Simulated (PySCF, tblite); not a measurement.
# AlCl₃: changes of charge, part 2 of 3

tblite 0.8.0 and PySCF 2.14.0. Atoms count from 0. Earlier steps stand in the parts before.

## (11) Harmonic vibrations (AlCl3+ (doublet), [Cl][Al]([Cl])[Cl+]): PBE0-D3(BJ)/def2-SVP

What the job is given:

```
{"job": {"xc": "PBE0", "basis": "def2-SVP", "d3": "d3bj", "grid": 2, "kind": "hessian"}, "charge": 1, "multiplicity": 2}
Cl     2.190963    -0.763307     0.083850
Al     0.290513    -0.090705     0.000100
Cl    -0.763970     1.749906    -0.250154
Cl    -1.698675    -0.868373     0.071219
```

What it wrote:

```text
coarse grid: 6496 points
cycle   1  E = -1621.5418866861  dE =  6.533e-01  |g| = 2.527e-01  |ddm| = 1.671e+00
cycle   2  E = -1621.5195294379  dE =  2.236e-02  |g| = 3.320e-01  |ddm| = 8.519e-01
cycle   3  E = -1621.5900974992  dE = -7.057e-02  |g| = 2.343e-02  |ddm| = 4.753e-01
cycle   4  E = -1621.5903693885  dE = -2.719e-04  |g| = 1.008e-02  |ddm| = 4.216e-02
cycle   5  E = -1621.5904310026  dE = -6.161e-05  |g| = 2.245e-03  |ddm| = 1.517e-02
cycle   6  E = -1621.5904344876  dE = -3.485e-06  |g| = 4.930e-04  |ddm| = 3.835e-03
final grid: 47128 points
cycle   7  E = -1621.7577092973  dE = -7.187e-06  |g| = 1.709e-03  |ddm| = 6.836e-03
cycle   8  E = -1621.7577093202  dE = -2.286e-08  |g| = 1.636e-03  |ddm| = 4.274e-03
cycle   9  E = -1621.7577107763  dE = -1.456e-06  |g| = 3.679e-04  |ddm| = 2.411e-03
cycle  10  E = -1621.7577108595  dE = -8.317e-08  |g| = 9.682e-05  |ddm| = 5.301e-04
cycle  11  E = -1621.7577108671  dE = -7.570e-09  |g| = 3.879e-05  |ddm| = 1.801e-04
cycle  12  E = -1621.7577108701  dE = -3.073e-09  |g| = 1.271e-05  |ddm| = 1.296e-04
cycle  13  E = -1621.7577108712  dE = -1.021e-09  |g| = 8.691e-06  |ddm| = 8.667e-05
cycle  14  E = -1621.7577108717  dE = -5.566e-10  |g| = 3.394e-06  |ddm| = 8.602e-05
cycle  15  E = -1621.7577108718  dE = -1.114e-10  |g| = 1.475e-06  |ddm| = 4.581e-05
cycle  16  E = -1621.7577108718  dE = -2.728e-12  |g| = 6.365e-07  |ddm| = 1.057e-05
converged SCF energy = -1621.7577108718

mode    cm-1
  1     102.9
  2     145.2
  3     169.9
  4     387.0
  5     409.9
  6     736.8
ZPE 11.673  H(298)-E 28.707  G(298)-E -70.184 kJ/mol  S 331.68 J/(mol K)
```

Wall time 42 s (1 thread of Arm Neoverse V1, shared host); peak memory 0.96 GiB.

Zero-point energy 11.67 kJ/mol (xTB gave 10.94).

## (12) Single point (AlCl₃): wB97X-D3(BJ)/ma-def2-TZVP

Geometry: PBE0-D3(BJ)/def2-SVP, that of another charge or spin state.

What the job is given:

```
{"job": {"kind": "sp", "xc": "wB97X", "basis": "ma-def2-TZVP", "d3": "d3bj", "grid": 2}, "charge": 0, "multiplicity": 1}
Cl     2.190963    -0.763307     0.083850
Al     0.290513    -0.090705     0.000100
Cl    -0.763970     1.749906    -0.250154
Cl    -1.698675    -0.868373     0.071219
```

What it wrote:

```text
coarse grid: 6496 points
cycle   1  E = -1623.2336954991  dE =  3.154e-01  |g| = 4.561e-01  |ddm| = 1.886e+00
cycle   2  E = -1623.2699123952  dE = -3.622e-02  |g| = 3.874e-01  |ddm| = 8.418e-01
cycle   3  E = -1623.3036801259  dE = -3.377e-02  |g| = 2.489e-02  |ddm| = 3.286e-01
cycle   4  E = -1623.3039727021  dE = -2.926e-04  |g| = 7.453e-03  |ddm| = 4.120e-02
cycle   5  E = -1623.3040122319  dE = -3.953e-05  |g| = 3.052e-03  |ddm| = 1.730e-02
cycle   6  E = -1623.3040151083  dE = -2.876e-06  |g| = 5.376e-04  |ddm| = 3.059e-03
final grid: 47128 points
cycle   7  E = -1623.2946390399  dE = -2.910e-05  |g| = 7.682e-03  |ddm| = 1.840e-02
cycle   8  E = -1623.2946417854  dE = -2.746e-06  |g| = 3.700e-03  |ddm| = 5.486e-03
cycle   9  E = -1623.2946430664  dE = -1.281e-06  |g| = 3.661e-04  |ddm| = 2.537e-03
cycle  10  E = -1623.2946430961  dE = -2.968e-08  |g| = 6.580e-05  |ddm| = 3.300e-04
cycle  11  E = -1623.2946430977  dE = -1.578e-09  |g| = 1.682e-05  |ddm| = 7.706e-05
converged SCF energy = -1623.2946430977
```

Run time: 4 s. Hardware: 1 thread of Arm Neoverse V1, shared host; peak memory 0.56 GiB.

## (13) Single point (AlCl₃+ (doublet), [Cl][Al]([Cl])[Cl+]): wB97X-D3(BJ)/ma-def2-TZVP

Geometry: PBE0-D3(BJ)/def2-SVP.

What the job is given:

```
{"job": {"kind": "sp", "xc": "wB97X", "basis": "ma-def2-TZVP", "d3": "d3bj", "grid": 2}, "charge": 1, "multiplicity": 2}
Cl     2.190963    -0.763307     0.083850
Al     0.290513    -0.090705     0.000100
Cl    -0.763970     1.749906    -0.250154
Cl    -1.698675    -0.868373     0.071219
```

What it wrote:

```text
final grid: 47128 points
cycle   1  E = -1622.9056170084  dE = -3.565e-02  |g| = 1.528e-01  |ddm| = 4.044e-01
cycle   2  E = -1622.9113513963  dE = -5.734e-03  |g| = 8.841e-02  |ddm| = 2.087e-01
cycle   3  E = -1622.9134390747  dE = -2.088e-03  |g| = 6.272e-03  |ddm| = 6.242e-02
cycle   4  E = -1622.9134752239  dE = -3.615e-05  |g| = 2.898e-03  |ddm| = 8.500e-03
cycle   5  E = -1622.9134838998  dE = -8.676e-06  |g| = 9.320e-04  |ddm| = 4.615e-03
cycle   6  E = -1622.9134855603  dE = -1.661e-06  |g| = 3.908e-04  |ddm| = 1.903e-03
cycle   7  E = -1622.9134860450  dE = -4.847e-07  |g| = 2.309e-04  |ddm| = 9.800e-04
cycle   8  E = -1622.9134863745  dE = -3.295e-07  |g| = 1.263e-04  |ddm| = 1.039e-03
cycle   9  E = -1622.9134864961  dE = -1.216e-07  |g| = 5.193e-05  |ddm| = 8.149e-04
cycle  10  E = -1622.9134865074  dE = -1.128e-08  |g| = 3.272e-05  |ddm| = 2.079e-04
cycle  11  E = -1622.9134865100  dE = -2.592e-09  |g| = 7.843e-06  |ddm| = 1.120e-04
converged SCF energy = -1622.9134865100
```

It took 10 s on 1 thread of Arm Neoverse V1, shared host; peak memory 0.6 GiB.

## (14) Single point (AlCl3): wB97X-D3(BJ)/ma-def2-TZVP in N,N-dimethylformamide

Geometry: PBE0-D3(BJ)/def2-SVP.

What the job is given:

```
{"job": {"kind": "sp", "xc": "wB97X", "basis": "ma-def2-TZVP", "d3": "d3bj", "grid": 2, "solvent": "N,N-dimethylformamide"}, "charge": 0, "multiplicity": 1}
Cl     2.058843    -0.332482     0.043688
Al     0.007968    -0.001712    -0.012052
Cl    -0.725456     1.940984    -0.009291
Cl    -1.322489    -1.596505    -0.067091
```

What it wrote:

```text
final grid: 47128 points
cycle   1  E = -1623.3460753796  dE = -8.702e-04  |g| = 2.471e-02  |ddm| = 8.264e-02
cycle   2  E = -1623.3462111316  dE = -1.358e-04  |g| = 1.503e-02  |ddm| = 4.017e-02
cycle   3  E = -1623.3462624460  dE = -5.131e-05  |g| = 2.054e-03  |ddm| = 1.106e-02
cycle   4  E = -1623.3462656691  dE = -3.223e-06  |g| = 7.200e-04  |ddm| = 5.612e-03
cycle   5  E = -1623.3462659598  dE = -2.906e-07  |g| = 9.897e-05  |ddm| = 1.759e-03
cycle   6  E = -1623.3462659686  dE = -8.791e-09  |g| = 2.297e-05  |ddm| = 3.604e-04
converged SCF energy = -1623.3462659686
```

Run time: 3.3 s. Hardware: 1 thread of Arm Neoverse V1, shared host; peak memory 0.6 GiB.

## (15) Single point (AlCl3+ (doublet), [Cl][Al]([Cl])[Cl+]): wB97X-D3(BJ)/ma-def2-TZVP in N,N-dimethylformamide

Geometry: PBE0-D3(BJ)/def2-SVP.

What the job is given:

```
{"job": {"kind": "sp", "xc": "wB97X", "basis": "ma-def2-TZVP", "d3": "d3bj", "grid": 2, "solvent": "N,N-dimethylformamide"}, "charge": 1, "multiplicity": 2}
Cl     2.190963    -0.763307     0.083850
Al     0.290513    -0.090705     0.000100
Cl    -0.763970     1.749906    -0.250154
Cl    -1.698675    -0.868373     0.071219
```

What it wrote:

```text
final grid: 47128 points
cycle   1  E = -1623.0133237937  dE = -2.469e-03  |g| = 3.001e-02  |ddm| = 1.067e-01
cycle   2  E = -1623.0136965466  dE = -3.728e-04  |g| = 1.809e-02  |ddm| = 5.164e-02
cycle   3  E = -1623.0138391274  dE = -1.426e-04  |g| = 2.365e-03  |ddm| = 1.426e-02
cycle   4  E = -1623.0138471624  dE = -8.035e-06  |g| = 8.735e-04  |ddm| = 5.925e-03
cycle   5  E = -1623.0138485970  dE = -1.435e-06  |g| = 3.025e-04  |ddm| = 2.355e-03
cycle   6  E = -1623.0138490766  dE = -4.797e-07  |g| = 1.903e-04  |ddm| = 1.093e-03
cycle   7  E = -1623.0138493155  dE = -2.389e-07  |g| = 9.622e-05  |ddm| = 8.911e-04
cycle   8  E = -1623.0138493888  dE = -7.327e-08  |g| = 2.371e-05  |ddm| = 7.040e-04
cycle   9  E = -1623.0138493916  dE = -2.782e-09  |g| = 5.924e-06  |ddm| = 1.439e-04
converged SCF energy = -1623.0138493916
```

It took 6.8 s on 1 thread of Arm Neoverse V1, shared host; peak memory 0.6 GiB.

## (16) Changes of charge: wB97X-D3(BJ)/ma-def2-TZVP

This step combines the energies above: geometries from PBE0-D3(BJ)/def2-SVP, zero-point and thermal terms from PBE0-D3(BJ)/def2-SVP.

What the job is given:

```
{"job": {"kind": "rx", "dirs": [1], "geom": {"xc": "PBE0", "basis": "def2-SVP", "d3": "d3bj", "grid": 1}, "hess": 1, "level": {"xc": "wB97X", "basis": "ma-def2-TZVP", "d3": "d3bj", "solvents": ["N,N-dimethylformamide"]}}, "charge": 0, "multiplicity": 1}
Cl     2.058843    -0.332482     0.043688
Al     0.007968    -0.001712    -0.012052
Cl    -0.725456     1.940984    -0.009291
Cl    -1.322489    -1.596505    -0.067091
```

Output (the driver's rows laid out field by field):

```text
ionisation and electron attachment, wB97X-D3(BJ)/ma-def2-TZVP // PBE0-D3(BJ)/def2-SVP

row 1
  change                  oxidation
  charge                  1
  multiplicity            2
  vertical_ev             12.0839
  vertical_s2             0.76
  formula                 AlCl3
  smiles                  [Cl][Al]([Cl])[Cl+]
  kept                    yes
  pieces                  1
  point_group             C2v
  adiabatic_electronic_ev 11.5466
  adiabatic_ev            11.5331
  free_energy_ev          11.4807
  s2                      0.758
  bonds_moved             0 1 2.078 2.018; 1 2 2.077 2.136; 1 3 2.078 2.137
  spin_on                 3 Cl 0.516; 2 Cl 0.514
  charge_moved            3 Cl 0.366; 2 Cl 0.365; 0 Cl 0.148; 1 Al 0.121
  vertical_back_ev        10.3718
  relaxation_parent_ev    1.1748
  relaxation_ion_ev       0.5373
  reorganisation_ev       1.7121
  solution                solvent N,N-dimethylformamide, absolute_potential_v 8.9797, solvation_parent_kj -22.19, solvation_ion_kj -263.5
```

Wall time 3.3 min (1 thread of Arm Neoverse V1, shared host); peak memory 0.6 GiB.

Energy taken up on oxidation, or given off on reduction (eV; adiabatic with zero-point energy):

```csv
change,product,vertical,adiabatic,free energy,reorganisation,⟨S²⟩
oxidation (multiplicity 2),[Cl][Al]([Cl])[Cl+],12.08,11.53,11.48,1.71,0.76
```

On oxidation to multiplicity 2 charge changes most on Cl3 (+0.37 e), Cl2 (+0.36 e), Cl0 (+0.15 e); the spin sits on Cl3 (0.52), Cl2 (0.51); the bond Cl0–Al1 goes from 2.078 to 2.018 Å; the absolute potential is 8.98 V in N,N-dimethylformamide.

## (17) Single point (AlCl3): BLYP-D3(BJ)/aug-cc-pVTZ

Geometry: PBE0-D3(BJ)/def2-SVP.

What the job is given:

```
{"job": {"kind": "sp", "xc": "BLYP", "basis": "aug-cc-pVTZ", "d3": "d3bj", "grid": 2}, "charge": 0, "multiplicity": 1}
Cl     2.058843    -0.332482     0.043688
Al     0.007968    -0.001712    -0.012052
Cl    -0.725456     1.940984    -0.009291
Cl    -1.322489    -1.596505    -0.067091
```

What it wrote:

```text
coarse grid: 6496 points
cycle   1  E = -1623.2279254855  dE =  3.030e-01  |g| = 4.625e-01  |ddm| = 3.496e+00
cycle   2  E = -1623.1307827096  dE =  9.714e-02  |g| = 7.775e-01  |ddm| = 2.065e+00
cycle   3  E = -1623.2853751029  dE = -1.546e-01  |g| = 9.967e-02  |ddm| = 1.249e+00
cycle   4  E = -1623.2877835414  dE = -2.408e-03  |g| = 3.725e-02  |ddm| = 1.619e-01
cycle   5  E = -1623.2882018184  dE = -4.183e-04  |g| = 3.213e-03  |ddm| = 5.095e-02
cycle   6  E = -1623.2882035330  dE = -1.715e-06  |g| = 3.327e-04  |ddm| = 4.761e-03
final grid: 47128 points
cycle   7  E = -1623.3171927709  dE = -1.126e-05  |g| = 5.468e-03  |ddm| = 4.242e-02
cycle   8  E = -1623.3171874215  dE =  5.349e-06  |g| = 6.600e-03  |ddm| = 1.469e-02
cycle   9  E = -1623.3171971153  dE = -9.694e-06  |g| = 1.453e-03  |ddm| = 1.075e-02
cycle  10  E = -1623.3171977007  dE = -5.854e-07  |g| = 2.405e-04  |ddm| = 2.181e-03
cycle  11  E = -1623.3171977169  dE = -1.626e-08  |g| = 3.178e-05  |ddm| = 3.361e-04
cycle  12  E = -1623.3171977171  dE = -1.969e-10  |g| = 1.006e-05  |ddm| = 5.286e-05
converged SCF energy = -1623.3171977171
```

Wall time 10 s (1 thread of Arm Neoverse V1, shared host); peak memory 0.49 GiB.

## (18) Single point (AlCl3+ (doublet)): BLYP-D3(BJ)/aug-cc-pVTZ

Geometry: PBE0-D3(BJ)/def2-SVP, that of another charge or spin state.

What the job is given:

```
{"job": {"kind": "sp", "xc": "BLYP", "basis": "aug-cc-pVTZ", "d3": "d3bj", "grid": 2}, "charge": 1, "multiplicity": 2}
Cl     2.058843    -0.332482     0.043688
Al     0.007968    -0.001712    -0.012052
Cl    -0.725456     1.940984    -0.009291
Cl    -1.322489    -1.596505    -0.067091
```

What it wrote:

```text
final grid: 47128 points
cycle   1  E = -1622.9240364869  dE =  2.703e-09  |g| = 5.330e-05  |ddm| = 1.432e-04
converged SCF energy = -1622.9240364869
```

Wall time 51 s (1 thread of Arm Neoverse V1, shared host); peak memory 0.5 GiB.

## (19) Single point (AlCl₃): BLYP-D3(BJ)/aug-cc-pVTZ

Geometry: PBE0-D3(BJ)/def2-SVP, that of another charge or spin state.

What the job is given:

```
{"job": {"kind": "sp", "xc": "BLYP", "basis": "aug-cc-pVTZ", "d3": "d3bj", "grid": 2}, "charge": 0, "multiplicity": 1}
Cl     2.190963    -0.763307     0.083850
Al     0.290513    -0.090705     0.000100
Cl    -0.763970     1.749906    -0.250154
Cl    -1.698675    -0.868373     0.071219
```

What it wrote:

```text
coarse grid: 6496 points
cycle   1  E = -1623.1681150185  dE =  3.575e-01  |g| = 5.091e-01  |ddm| = 3.513e+00
cycle   2  E = -1622.9651647718  dE =  2.030e-01  |g| = 1.002e+00  |ddm| = 2.567e+00
cycle   3  E = -1623.2428222217  dE = -2.777e-01  |g| = 1.199e-01  |ddm| = 1.660e+00
cycle   4  E = -1623.2462903131  dE = -3.468e-03  |g| = 4.780e-02  |ddm| = 2.154e-01
cycle   5  E = -1623.2469348356  dE = -6.445e-04  |g| = 8.543e-03  |ddm| = 6.594e-02
cycle   6  E = -1623.2469521895  dE = -1.735e-05  |g| = 2.818e-03  |ddm| = 1.393e-02
cycle   7  E = -1623.2469546045  dE = -2.415e-06  |g| = 6.668e-04  |ddm| = 5.048e-03
final grid: 47128 points
cycle   8  E = -1623.2755493287  dE = -1.064e-05  |g| = 5.591e-03  |ddm| = 4.824e-02
cycle   9  E = -1623.2755401460  dE =  9.183e-06  |g| = 7.604e-03  |ddm| = 1.742e-02
cycle  10  E = -1623.2755542021  dE = -1.406e-05  |g| = 1.576e-03  |ddm| = 1.306e-02
cycle  11  E = -1623.2755549089  dE = -7.067e-07  |g| = 2.518e-04  |ddm| = 2.424e-03
cycle  12  E = -1623.2755549259  dE = -1.705e-08  |g| = 4.871e-05  |ddm| = 3.716e-04
cycle  13  E = -1623.2755549264  dE = -5.339e-10  |g| = 1.717e-05  |ddm| = 8.980e-05
converged SCF energy = -1623.2755549264
```

Run time: 11 s. Hardware: 1 thread of Arm Neoverse V1, shared host; peak memory 0.49 GiB.

## (20) Single point (AlCl₃+ (doublet), [Cl][Al]([Cl])[Cl+]): BLYP-D3(BJ)/aug-cc-pVTZ

Geometry: PBE0-D3(BJ)/def2-SVP.

What the job is given:

```
{"job": {"kind": "sp", "xc": "BLYP", "basis": "aug-cc-pVTZ", "d3": "d3bj", "grid": 2}, "charge": 1, "multiplicity": 2}
Cl     2.190963    -0.763307     0.083850
Al     0.290513    -0.090705     0.000100
Cl    -0.763970     1.749906    -0.250154
Cl    -1.698675    -0.868373     0.071219
```

What it wrote:

```text
final grid: 47128 points
cycle   1  E = -1622.4541594688  dE =  4.223e-01  |g| = 6.963e-01  |ddm| = 1.726e+00
cycle   2  E = -1612.7364759007  dE =  9.718e+00  |g| = 3.581e+00  |ddm| = 5.322e+00
cycle   3  E = -1622.5662076146  dE = -9.830e+00  |g| = 7.617e-01  |ddm| = 4.509e+00
cycle   4  E = -1622.8577523914  dE = -2.915e-01  |g| = 2.864e-01  |ddm| = 8.129e-01
cycle   5  E = -1622.9042789335  dE = -4.653e-02  |g| = 1.498e-01  |ddm| = 4.151e-01
cycle   6  E = -1622.9189889768  dE = -1.471e-02  |g| = 5.064e-02  |ddm| = 2.801e-01
cycle   7  E = -1622.9182189449  dE =  7.700e-04  |g| = 5.817e-02  |ddm| = 1.546e-01
cycle   8  E = -1622.9206507403  dE = -2.432e-03  |g| = 1.094e-02  |ddm| = 1.102e-01
cycle   9  E = -1622.9207342879  dE = -8.355e-05  |g| = 2.767e-03  |ddm| = 2.376e-02
cycle  10  E = -1622.9207387084  dE = -4.420e-06  |g| = 5.152e-04  |ddm| = 4.501e-03
cycle  11  E = -1622.9207388736  dE = -1.653e-07  |g| = 1.794e-04  |ddm| = 1.182e-03
cycle  12  E = -1622.9207388878  dE = -1.414e-08  |g| = 7.070e-05  |ddm| = 2.618e-04
cycle  13  E = -1622.9207388910  dE = -3.238e-09  |g| = 1.729e-05  |ddm| = 1.391e-04
converged SCF energy = -1622.9207388910
```

Run time: 16 s. Hardware: 1 thread of Arm Neoverse V1, shared host; peak memory 0.49 GiB.

(Continued in part 3 of 3.)
